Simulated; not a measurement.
# A two-dimensional sheet of GaP of the honeycomb type: a line through an energy map

One line of a two-coordinate grid on a two-dimensional sheet of GaP of the honeycomb type (2 atoms in the cell): buckling: height of Ga1 above P2 is varied, at lattice constant a of the sheet (both vectors scaled alike) = 3.635 Å.

Program: an electronic-structure code. Level of theory: DFT LDA, scalar-relativistic, plane waves, PAW. These are calculated values, not measurements.

29 further runs of the same task are left out: 29 set aside as unsound or not needed.

## (1) The structure to begin with

The structure is hexagonal, space group P-6m2 (No. 187). The conventional cell has a = 3.635 Å, b = 3.635 Å, c = 28.000 Å, α = 90.00°, β = 90.00°, γ = 120.00°. Ga (site symmetry -6m2) has 3 P at 2.10 Å as nearest neighbours. Around P (site symmetry -6m2) lie 3 Ga at 2.10 Å.

Structure file:

```cif
data_structure
_symmetry_space_group_name_H-M 'P-6m2'
_symmetry_Int_Tables_number 187
_cell_length_a 3.6350
_cell_length_b 3.6350
_cell_length_c 28.0000
_cell_angle_alpha 90.000
_cell_angle_beta 90.000
_cell_angle_gamma 120.000
_cell_volume 320.40
loop_
_atom_site_label
_atom_site_type_symbol
_atom_site_symmetry_multiplicity
_atom_site_Wyckoff_symbol
_atom_site_fract_x
_atom_site_fract_y
_atom_site_fract_z
_atom_site_occupancy
Ga1 Ga 1 d 0.33333 0.66667 0.50000 1
P1 P 1 f 0.66667 0.33333 0.50000 1
```

This is the geometry of the first run shown, built on a cell relaxed beforehand with the same method.

## (2) What is varied

Atoms count from 1 in the order of the input.

The lattice constant and the buckling of a sheet are varied, nothing relaxed.

The axes are (1) lattice constant a of the sheet (both vectors scaled alike): 8 values from 3.635 to 3.979 Å; (2) buckling: height of Ga1 above P2: 8 values from 0.000 to 1.000 Å.

Nothing else is relaxed. Points are written as (first, second).

## (3) Grid point (3.635 Å, 0.000 Å)

The sheet is isolated along c: the input cuts the Coulomb interaction between periodic copies.

Input file input.yaml:

```yaml
crystal:
  lattice:
    - [3.635, 0.0, 0.0]
    - [-1.8175, 3.1480023428, 0.0]
    - [0.0, 0.0, 28.0]
  atoms:
    - { symbol: Ga, position: [0.3333333333, 0.6666666667, 0.5] }
    - { symbol: P, position: [0.6666666667, 0.3333333333, 0.5] }
  periodic: [true, true, false]
basis:
  ecutwfc: 420
kpoints:
  mp_grid: { grid: [9, 9, 1] }
hamiltonian:
  xc: lda
scf:
  occupations: { method: gaussian, width: 0.02 }
output:
  forces: true
  stress: true
  eigenvalues: true
```

Started as:

```console
> dft run input.yaml --threads 1 --pin off --max-ram 3072MiB --backend cpu --events-out ev --progress --plain --runs-dir out
```

What it wrote:

```text
Warning: RAYON_NUM_THREADS=1 ignored (pool sized by the plan → 1); use --threads N
Engine: dft, aarch64-unknown-linux-gnu
Pseudopotentials: kind: paw
Pseudopotential: Ga, paw, valence charge 13, recommended cutoff 420 eV (normal), Ga.paw
Pseudopotential: P, paw, valence charge 5, recommended cutoff 420 eV (normal), P.paw
Functional definition: SPW92
  exchange = slater_x
  correlation = pw_c
Crystal: 2 atoms, lattice volume = 320.404 Å³
Basis set: ecut = 420 eV, 6189 PW (Γ)
Bands: 13, of which v1, the nominal top of the filled ones, is band 9 counted from 1 (8 counted from 0)
Symmetry: 12 space group operations
Space group: P-6m2 (ITA 187), of the structure as read, at distance tolerance 6.8e-5 Å
k-points: 12 of 81 (time reversal used)
Non-local potential: Ga, projectors of the file, l = 0: 2, l = 1: 2, l = 2: 3, l = 3: 1
Non-local potential: P, projectors of the file, l = 0: 2, l = 1: 2, l = 2: 2
PAW form: soft (Blöchl's): semilocal exchange-correlation on the pseudo side does not see the compensation charge
PAW frozen core: Ga, regenerated for the run's functional, and the local potential with it (the file was generated under x = pbe(κ = 0.804, μ = 0.2195149727645171), c = pbe(β = 0.06672455060314922))
PAW frozen core: P, regenerated for the run's functional, and the local potential with it (the file was generated under x = pbe(κ = 0.804, μ = 0.2195149727645171), c = pbe(β = 0.06672455060314922))
PAW one-centre angular grid: Ga, 590 points (default); XC on 64 Gauss nodes
PAW one-centre angular grid: P, 110 points (default); XC on 64 Gauss nodes
Initial density: superposition of atomic densities (neutral atoms: chi_scale 0, normalization atom), corrected by the library's trained network
Initial wavefunctions: pseudopotential atomic-orbital guess
Functional: x = slater, c = lda
SCF iter   1: F=—  HF=-4432.286106 eV  |F-HF|=—  |Δ(HF+E_count)|=         —  Δρ=2.74e-3  dr2=2.80e-2  ethr=1.77e-3  ⟨swp⟩=11.7  Hψ=1423  notcnv=0
preconditioner: auto → none  [insulator: Δε(μ)=2.151 eV  Ē_g=15.460 eV  σ=0.020 eV  W_gap=1.00  n_scr=14 (ndim 8)  ℏωp=8.8 eV  f_vac=0.829  D(μ)=0.00/eV (n_scr^D=0)  ε∞_Penn≈1.3]
SCF iter   2: F=—  HF=-4432.278952 eV  |F-HF|=—  |Δ(HF+E_count)|=   7.15e-3  Δρ=8.60e-4  dr2=1.52e-3  ethr=1.55e-4  ⟨swp⟩=4.4  Hψ=484  notcnv=0
SCF iter   3: F=—  HF=-4432.279026 eV  |F-HF|=—  |Δ(HF+E_count)|=   7.43e-5  Δρ=3.46e-4  dr2=2.65e-4  ethr=8.44e-6  ⟨swp⟩=3.7  Hψ=347  notcnv=0
SCF iter   4: F=—  HF=-4432.279178 eV  |F-HF|=—  |Δ(HF+E_count)|=   1.52e-4  Δρ=7.56e-5  dr2=1.45e-5  ethr=1.47e-6  ⟨swp⟩=3.8  Hψ=347  notcnv=0
SCF iter   5: F=—  HF=-4432.279201 eV  |F-HF|=—  |Δ(HF+E_count)|=   2.36e-5  Δρ=2.09e-5  dr2=8.32e-7  ethr=8.06e-8  ⟨swp⟩=3.1  Hψ=394  notcnv=0
iter 6 met the thresholds in force, and the SCF goes on: an eigenvalue changes by 20.90 meV, over its tolerance of 10.00 meV (output.eigenvalues, Limitations)
SCF iter   6: F=-4432.279206 eV  HF=-4432.279205 eV  |F-HF|=7.04e-7  |Δ(HF+E_count)|=   4.12e-6  Δρ=3.16e-6  dr2=2.06e-8  ethr=5.56e-10  ⟨swp⟩=13.6  Hψ=1187  notcnv=0
SCF iter   7: F=-4432.279206 eV  HF=-4432.279206 eV  |F-HF|=2.97e-8  |Δ(HF+E_count)|=   6.84e-7  Δρ=9.78e-7  dr2=1.95e-9  ethr=1.14e-10  ⟨swp⟩=6.0  Hψ=827  notcnv=0
SCF 1 converged in 7 iterations: F = -4432.279206 eV  dr2 = 1.95e-9
SCF converged after 7 iterations
an eigenvalue changed by more than its tolerance at an iteration that met the thresholds in force, so the SCF went on 1 time: the last check found none over its tolerance
Free energy (F): -4432.279206 eV
Harris-Foulkes:  -4432.279206 eV  (|F-HF|=2.97e-8)
Internal energy: -4432.279206 eV  (E = F + TS)
E sigma→0 (E₀):  -4432.279206 eV
Fermi energy:    -4.327622 eV
--- Per-component energies (eV) ---
  E_band       = -286.170229
  E_kinetic    = 191.318935
  E_local      = -18509.267404  (includes V_loc(G=0)·N_el)
  E_nonlocal   = 461.502832
  E_hartree    = 9054.698753
  E_xc         = -132.188349
  E_vxc        = -122.127190  (∫ρ·V_xc dr)
  E_paw        = -2450.190737  (= ΣΔE_a)
  E_vpaw       = -416.994878  (= ΣTr[D̂ρ^β])
  E_aug_tail   = -0.000109  (compensation charges beyond the density's cutoff)
  E_ewald      = 6950.001042
  E_core_change = 1.845831  (= ΣΔE_core)
  E_smearing   = -0.000000  (= −TS)
  E_closure    = -0.000000  (closes the sum)
  Σ components = -4432.279206   (vs F -4432.279206, Δ=0.00e0)
--- Forces (eV/Å), atoms counted from 1 ---
  atom   1  Ga    -0.00000000    -0.00000000     0.00000000
  atom   2  P     -0.00000000     0.00000000     0.00000000
  max |Σ_I F_I| component: 1.11e-16 eV/Å
--- 2D stress c σ (N/m, compression-positive) ---
        8.875279       0.000000       0.000000
        0.000000       8.875279       0.000000
        0.000000       0.000000       0.000000
  P = ½ c Tr σ = 8.8753 N/m
--- Band table (eV; the first three rows and the last of 12) ---
  k-point 0: bands = ["-20.5485", "-20.3850", "-20.3850", "-20.1446", "-20.1446", "-17.4702", "-8.3415", "-5.9463", "-5.9463", "-2.4185", "-1.2662", "-0.5184", "-0.5184"]
  k-point 1: bands = ["-20.5373", "-20.3758", "-20.3722", "-20.1498", "-20.1457", "-17.3321", "-8.1722", "-7.1041", "-6.2780", "-1.8445", "-1.1005 (-1.1005°)", "-0.2817", "-0.1603"]
  k-point 2: bands = ["-20.5262", "-20.3396", "-20.3393", "-20.1628", "-20.1484", "-16.9122", "-9.0790", "-7.6794", "-6.9391", "-2.0861", "-0.7406 (-0.7406°)", "-0.1916", "0.7399"]
  k-point 11: bands = ["-20.4944", "-20.2878", "-20.2614", "-20.1810", "-20.1673", "-14.8061", "-12.4574", "-10.1332", "-5.4704", "-3.1849", "0.3555", "1.4654", "2.4804"]
  ° read free of the cell's end (the report's vacuum.weakly_bound_levels)
```

It took 6.4 s on 1 thread of Arm Neoverse V1, shared host; peak memory 0.37 GiB.

This gives gap on the mesh 2.29 eV; ionisation potential 5.47 eV; electron affinity 3.18 eV.

## (4) Grid point (3.635 Å, 0.143 Å)

Changes to input.yaml since step 3:

```diff
@@ -6,4 +6,4 @@
   atoms:
-    - { symbol: Ga, position: [0.3333333333, 0.6666666667, 0.5] }
-    - { symbol: P, position: [0.6666666667, 0.3333333333, 0.5] }
+    - { symbol: Ga, position: [0.3333333333, 0.6666666667, 0.5025535714] }
+    - { symbol: P, position: [0.6666666667, 0.3333333333, 0.4974464286] }
   periodic: [true, true, false]
```

Started as:

```console
> dft run input.yaml --threads 1 --pin off --max-ram 3072MiB --backend cpu --events-out ev --progress --plain --runs-dir out
```

What it wrote, cut to the lines that bear on the results:

```text
Warning: RAYON_NUM_THREADS=1 ignored (pool sized by the plan → 1); use --threads N
[...]
[... 4 set-up lines as earlier in the session ...]
[...]
Crystal: 2 atoms, lattice volume = 320.404 Å³
Basis set: ecut = 420 eV, 6189 PW (Γ)
Bands: 13, of which v1, the nominal top of the filled ones, is band 9 counted from 1 (8 counted from 0)
Symmetry: 6 space group operations
Space group: P3m1 (ITA 156), of the structure as read, at distance tolerance 6.8e-5 Å
k-points: 12 of 81 (time reversal used)
[...]
SCF iter   1: F=—  HF=-4432.305885 eV  |F-HF|=—  |Δ(HF+E_count)|=         —  Δρ=2.71e-3  dr2=2.93e-2  ethr=1.77e-3  ⟨swp⟩=11.0  Hψ=1508  notcnv=0
[...]
SCF iter   8: F=-4432.299106 eV  HF=-4432.299106 eV  |F-HF|=1.94e-8  |Δ(HF+E_count)|=   2.92e-7  Δρ=1.14e-6  dr2=5.29e-9  ethr=2.54e-10  ⟨swp⟩=7.2  Hψ=884  notcnv=0
[...]
SCF converged after 8 iterations
an eigenvalue changed by more than its tolerance at an iteration that met the thresholds in force, so the SCF went on 1 time: the last check found none over its tolerance
Free energy (F): -4432.299106 eV
[...]
E sigma→0 (E₀):  -4432.299106 eV
Fermi energy:    -4.340489 eV
[...]
--- Forces (eV/Å), atoms counted from 1 ---
  atom   1  Ga    -0.00000000    -0.00000000     0.26756979
  atom   2  P      0.00000000     0.00000000    -0.26754650
[...]
--- 2D stress c σ (N/m, compression-positive) ---
        8.599686       0.000000       0.000000
        0.000000       8.599686       0.000000
        0.000000       0.000000       0.000000
  P = ½ c Tr σ = 8.5997 N/m
--- Band table (eV; the first three rows and the last of 12) ---
  k-point 0: bands = ["-20.5032", "-20.3421", "-20.3421", "-20.1122", "-20.1122", "-17.4431", "-8.3397", "-5.8964", "-5.8964", "-2.4154", "-1.3206", "-0.4794", "-0.4794"]
[...]
  ° read free of the cell's end (the report's vacuum.weakly_bound_levels)
```

It took 6.9 s on 1 thread of Arm Neoverse V1, shared host; peak memory 0.38 GiB.

From the log: gap on the mesh 2.27 eV; ionisation potential 5.33 eV (top face), 5.62 eV (bottom face); electron affinity 3.06 eV (top face), 3.35 eV (bottom face).

## (5) Grid point (3.635 Å, 0.286 Å)

Changes to input.yaml since step 4:

```diff
@@ -6,4 +6,4 @@
   atoms:
-    - { symbol: Ga, position: [0.3333333333, 0.6666666667, 0.5025535714] }
-    - { symbol: P, position: [0.6666666667, 0.3333333333, 0.4974464286] }
+    - { symbol: Ga, position: [0.3333333333, 0.6666666667, 0.5051071429] }
+    - { symbol: P, position: [0.6666666667, 0.3333333333, 0.4948928571] }
   periodic: [true, true, false]
```

Started as:

```console
> dft run input.yaml --threads 1 --pin off --max-ram 3072MiB --backend cpu --events-out ev --progress --plain --runs-dir out
```

What it wrote:

```text
Warning: RAYON_NUM_THREADS=1 ignored (pool sized by the plan → 1); use --threads N
[... 7 set-up lines as earlier in the session ...]
Crystal: 2 atoms, lattice volume = 320.404 Å³
Basis set: ecut = 420 eV, 6189 PW (Γ)
Bands: 13, of which v1, the nominal top of the filled ones, is band 9 counted from 1 (8 counted from 0)
[... 2 set-up lines as earlier in the session ...]
k-points: 12 of 81 (time reversal used)
[... 10 set-up lines as earlier in the session ...]
SCF iter   1: F=—  HF=-4432.356351 eV  |F-HF|=—  |Δ(HF+E_count)|=         —  Δρ=2.63e-3  dr2=3.14e-2  ethr=1.77e-3  ⟨swp⟩=11.4  Hψ=1501  notcnv=0
preconditioner: auto → none  [insulator: Δε(μ)=2.086 eV  Ē_g=15.334 eV  σ=0.020 eV  W_gap=1.00  n_scr=14 (ndim 8)  ℏωp=8.8 eV  f_vac=0.825  D(μ)=0.00/eV (n_scr^D=0)  ε∞_Penn≈1.3]
SCF iter   2: F=—  HF=-4432.353308 eV  |F-HF|=—  |Δ(HF+E_count)|=   3.04e-3  Δρ=1.14e-3  dr2=1.97e-2  ethr=1.75e-4  ⟨swp⟩=4.9  Hψ=509  notcnv=0
SCF iter   3: F=—  HF=-4432.350110 eV  |F-HF|=—  |Δ(HF+E_count)|=   3.20e-3  Δρ=7.03e-4  dr2=3.15e-3  ethr=1.10e-4  ⟨swp⟩=4.8  Hψ=327  notcnv=0
SCF iter   4: F=—  HF=-4432.349817 eV  |F-HF|=—  |Δ(HF+E_count)|=   2.93e-4  Δρ=3.10e-4  dr2=2.91e-4  ethr=1.75e-5  ⟨swp⟩=3.6  Hψ=323  notcnv=0
SCF iter   5: F=—  HF=-4432.349913 eV  |F-HF|=—  |Δ(HF+E_count)|=   9.64e-5  Δρ=5.78e-5  dr2=7.08e-6  ethr=1.62e-6  ⟨swp⟩=3.0  Hψ=306  notcnv=0
SCF iter   6: F=—  HF=-4432.349956 eV  |F-HF|=—  |Δ(HF+E_count)|=   4.33e-5  Δρ=1.10e-5  dr2=2.49e-7  ethr=3.93e-8  ⟨swp⟩=3.3  Hψ=397  notcnv=0
SCF iter   7: F=-4432.349958 eV  HF=-4432.349958 eV  |F-HF|=1.35e-7  |Δ(HF+E_count)|=   1.54e-6  Δρ=4.02e-6  dr2=4.54e-8  ethr=5.56e-10  ⟨swp⟩=13.7  Hψ=1137  notcnv=0
SCF 1 converged in 7 iterations: F = -4432.349958 eV  dr2 = 4.54e-8
SCF converged after 7 iterations
Free energy (F): -4432.349958 eV
Harris-Foulkes:  -4432.349958 eV  (|F-HF|=1.35e-7)
Internal energy: -4432.349958 eV  (E = F + TS)
E sigma→0 (E₀):  -4432.349958 eV
Fermi energy:    -4.376224 eV
--- Per-component energies (eV) ---
  E_band       = -283.629026
  E_kinetic    = 190.641927
  E_local      = -18474.952444  (includes V_loc(G=0)·N_el)
  E_nonlocal   = 461.462341
  E_hartree    = 9039.062990
  E_xc         = -131.848333
  E_vxc        = -121.696178  (∫ρ·V_xc dr)
  E_paw        = -2450.292252  (= ΣΔE_a)
  E_vpaw       = -417.221284  (= ΣTr[D̂ρ^β])
  E_aug_tail   = -0.000109  (compensation charges beyond the density's cutoff)
  E_ewald      = 6931.730091
  E_core_change = 1.845831  (= ΣΔE_core)
  E_smearing   = -0.000000  (= −TS)
  E_closure    = 0.000000  (closes the sum)
  Σ components = -4432.349958   (vs F -4432.349958, Δ=0.00e0)
--- Forces (eV/Å), atoms counted from 1 ---
  atom   1  Ga     0.00000000    -0.00000000     0.41493330
  atom   2  P      0.00000000     0.00000000    -0.41482475
  max |Σ_I F_I| component: 1.09e-4 eV/Å
--- 2D stress c σ (N/m, compression-positive) ---
        7.814659       0.000000       0.000000
        0.000000       7.814659       0.000000
        0.000000       0.000000       0.000000
  P = ½ c Tr σ = 7.8147 N/m
--- Band table (eV; the first three rows and the last of 12) ---
  k-point 0: bands = ["-20.3705", "-20.2167", "-20.2167", "-20.0151", "-20.0151", "-17.3590", "-8.3372", "-5.7481", "-5.7481", "-2.4180", "-1.4409", "-0.3630", "-0.3630"]
  k-point 1: bands = ["-20.3615", "-20.2093", "-20.2049", "-20.0201", "-20.0157", "-17.2161", "-8.1820", "-6.9017", "-6.0747", "-1.9330 (-1.9329°)", "-1.1908 (-1.1908°)", "-0.1930", "-0.0598"]
  k-point 2: bands = ["-20.3541", "-20.1796", "-20.1751", "-20.0324", "-20.0167", "-16.7845", "-8.9258", "-7.6493", "-6.7263", "-1.9972", "-1.2392 (-1.2392°)", "0.1965", "0.5256"]
  k-point 11: bands = ["-20.3318", "-20.1289", "-20.1146", "-20.0446", "-20.0345", "-14.6585", "-12.2926", "-9.9171", "-5.4857", "-3.2667", "0.2406", "1.7001", "2.6016"]
  ° read free of the cell's end (the report's vacuum.weakly_bound_levels)
```

Wall time 5.8 s (1 thread of Arm Neoverse V1, shared host); peak memory 0.37 GiB.

Read from this run: gap on the mesh 2.22 eV; ionisation potential 5.19 eV (top face), 5.78 eV (bottom face); electron affinity 2.97 eV (top face), 3.56 eV (bottom face).

## (6) Point (3.635 Å, 0.571 Å)

Changes to input.yaml since step 5:

```diff
@@ -6,4 +6,4 @@
   atoms:
-    - { symbol: Ga, position: [0.3333333333, 0.6666666667, 0.5051071429] }
-    - { symbol: P, position: [0.6666666667, 0.3333333333, 0.4948928571] }
+    - { symbol: Ga, position: [0.3333333333, 0.6666666667, 0.5101964286] }
+    - { symbol: P, position: [0.6666666667, 0.3333333333, 0.4898035714] }
   periodic: [true, true, false]
```

Started as:

```console
> dft run input.yaml --threads 1 --pin off --max-ram 3072MiB --backend cpu --events-out ev --progress --plain --runs-dir out
```

What it wrote, cut to the lines that bear on the results:

```text
[...]
SCF converged after 7 iterations
Free energy (F): -4432.437205 eV
[...]
E sigma→0 (E₀):  -4432.437205 eV
Fermi energy:    -4.328485 eV
[...]
--- Forces (eV/Å), atoms counted from 1 ---
  atom   1  Ga     0.00000000    -0.00000000     0.02542597
  atom   2  P      0.00000000     0.00000000    -0.02536657
[...]
--- 2D stress c σ (N/m, compression-positive) ---
        5.242418       0.000000       0.000000
        0.000000       5.242418       0.000000
        0.000000       0.000000       0.000000
  P = ½ c Tr σ = 5.2424 N/m
--- Band table (eV; the first three rows and the last of 12) ---
  k-point 0: bands = ["-19.9092", "-19.7858", "-19.7858", "-19.6549", "-19.6549", "-16.9971", "-8.3634", "-5.1878", "-5.1878", "-2.6399", "-1.4746 (-1.4746°)", "-0.4156", "0.0793"]
[...]
  ° read free of the cell's end (the report's vacuum.weakly_bound_levels)
```

Wall time 5.8 s (1 thread of Arm Neoverse V1, shared host); peak memory 0.37 GiB.

From the log: gap on the mesh 1.72 eV; ionisation potential 4.65 eV (top face), 5.73 eV (bottom face); electron affinity 2.93 eV (top face), 4.01 eV (bottom face).

[end of part 1 of 2]
